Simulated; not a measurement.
# Ta3Cd: one candidate structure, part 4 of 4

Aim: relax Ta3Cd from this start, Ni3Sn (D0_19) type (P6_3/mmc, No. 194), and see where it ends.

DFT PBE, scalar-relativistic, plane waves, PAW. The steps go on from the part before.

### 5 Changed: ecutwfc 33.1 Ry, hubbard.sites [{species: Ta, l: d, u_eff: 4.0}], hubbard.double_counting fll

input.yaml

```yaml
crystal:
  lattice:
    - [5.9747852253, 0.0, 0.0]
    - [-2.9873926127, 5.1743157872, 0.0]
    - [0.0, 0.0, 4.8546879978]
  atoms:
    - { symbol: Ta, position: [0.8393018607, 0.6786037213, 0.25] }
    - { symbol: Ta, position: [0.1606981393, 0.8393018607, 0.75] }
    - { symbol: Ta, position: [0.3213962787, 0.1606981393, 0.25] }
    - { symbol: Ta, position: [0.1606981393, 0.3213962787, 0.75] }
    - { symbol: Ta, position: [0.8393018607, 0.1606981393, 0.25] }
    - { symbol: Ta, position: [0.6786037213, 0.8393018607, 0.75] }
    - { symbol: Cd, position: [0.3333333333, 0.6666666667, 0.25] }
    - { symbol: Cd, position: [0.6666666667, 0.3333333333, 0.75] }
basis:
  ecutwfc: "33.1 Ry"
kpoints:
  mp_grid: { grid: [6, 6, 8] }
hamiltonian:
  xc: pbe
  hubbard: { sites: [{ species: Ta, l: d, u_eff: 4.0 }], double_counting: fll }
scf:
  occupations: { method: gaussian, width: 0.1 }
output:
  forces: true
  eigenvalues: true
  stress: true
```

The run is started by

```bash
dft run input.yaml --threads 1 --pin off --max-ram 2560MiB --backend cpu --events-out ev --progress --plain --runs-dir out
```

The log of the run, cut to the lines that bear on the results:

```text
Warning: RAYON_NUM_THREADS=1 ignored (pool sized by the plan → 1); use --threads N
Ta: projections on atomic orbitals take those of the free atom [Kr 4d10 4f14] 5s2 5p6 5d3 6s2, of charge +0.00 (hamiltonian.pseudopotentials.projection_atoms); the dataset's partial waves leave at most 6.0e-5 of an orbital's norm unspanned inside its sphere
[...]
  atom   5  Ta     0.01123605    -0.00648714     0.00000000
  atom   6  Ta     0.01123605     0.00648714     0.00000000
  atom   7  Cd    -0.00000000    -0.00000000     0.00000000
  atom   8  Cd     0.00000000     0.00000000     0.00000000
[...]
--- Stress (GPa, compression-positive) ---
        2.817788       0.000000       0.000000
       -0.000000       2.817788       0.000000
        0.000000       0.000000       5.817146
  P = ⅓ Tr σ = 3.8176 GPa (38.176 kbar)
--- Band table (eV; the first three rows and the last of 35) ---
[...]
Occupation matrices written to <dir>
```

Run time: 33 s. Hardware: 1 thread of Intel Xeon Platinum 8488C (Sapphire Rapids), shared host; peak memory 0.9 GiB.

```csv
run,ending,energy change,pressure (GPa),gap (eV),force (eV/Å),cycles,time
step 4,converged,0,0.0,0.00,0.00,-,2.7 min
variant,converged,+3.57 eV/atom (U changed: no physical gain or loss),3.8,0.00,0.01,9,33 s
```

Changing the cutoff and Hubbard U moves the energy by +3.57 eV/atom, and the pressure goes from 0.0 to 3.8 GPa. The U term adds an energy of its own, so the shift says nothing about which run is better.

### 6 Results

This closing draws on all 4 parts. Changes of volume or cell count from the first structure of part 1.

Formation energies count from the elements, computed with the same settings in runs not shown here.

```
                          quantity                                                                       value
                              cell  a = 5.975 Å, b = 5.975 Å, c = 4.855 Å, α = 90.00°, β = 90.00°, γ = 120.00°
                       space group                                                          P6_3/mmc (No. 194)
                            volume                                                               18.76 Å³/atom
                   gap on the mesh                                                                none (metal)
formation energy from the elements                                                              +0.295 eV/atom
```

**Reading.** The space group stayed P6_3/mmc, and from the first guess the volume went from 18.74 to 18.76 Å³/atom. The formation energy of +0.29 eV/atom is positive, so the elements lie lower than this structure; another structure of the compound can lie lower. The runs treat Ta without spin-orbit coupling.
